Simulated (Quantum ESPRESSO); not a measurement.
CmAs under changes of volume

One of the cells (26.199 Å³/atom); the others are scaled copies at fixed shape and fractional positions:

```
Cm As
1.0
     0.00000    2.97004    2.97004
     2.97004    0.00000    2.97004
     2.97004    2.97004    0.00000
Cm As
1 1
Direct
  0.50000 0.50000 0.50000
  0.00000 0.00000 0.00000
```

```yaml
Program: Quantum ESPRESSO 7.5
Functional: PBE
Potentials_or_basis: unnamed-code NC SR PBE actinides with PseudoDojo
Cutoff: 1605 eV
Density_cutoff: 6422 eV
k_mesh: 8 × 8 × 8
Occupations: fermi-dirac, width 0.05 eV
Spin: collinear spin, ferromagnetic start
Starting_moments: "[7.0, 0.0] μB"
```

```csv
volume (Å³/atom),energy over the lowest point (meV/atom),pressure (GPa),moment (μB per cell)
24.658,18.60,4.2,6.95
25.172,7.53,2.6,6.96
25.685,1.50,1.1,6.97
26.199,0.00,-0.2,6.98
26.713,2.68,-1.5,6.98
27.227,?,?,?
```

**Question.** What does the run at 27.227 Å³/atom give?

**Answer.** Energy over the lowest point 9.19 meV/atom; pressure -2.6 GPa; moment 6.99 μB per cell.

Worked out: A Birch-Murnaghan fit of order 3 (a polynomial in V^(-2/3)) to the other rows has its minimum at 26.12 Å³/atom with B0 = V·E''(V) = 67 GPa and B' = 3.7. It gives 9.15 meV/atom at 27.227 Å³/atom, against the run's 9.19, and -dE/dV = -2.6 GPa, against -2.6. A straight line through the other rows of the moment, of slope 0.0156 μB per Å³/atom, extrapolates to 6.99 μB, against the run's 6.99.

Energies are extrapolated to zero smearing.

Caveats: the magnetic or orbital state may not be the lowest.

Time and hardware: 6 timed runs behind this (PBE single point; inputs of 2 atoms) took 4.5 to 5.2 min of wall time each (median 4.7 min), on 2 threads of Intel Xeon Platinum 8488C (Sapphire Rapids). Launch command: `OMP_NUM_THREADS=2 pw.x -in pw.in > pw.out`. The hosts were shared with other jobs, which can slow a run.
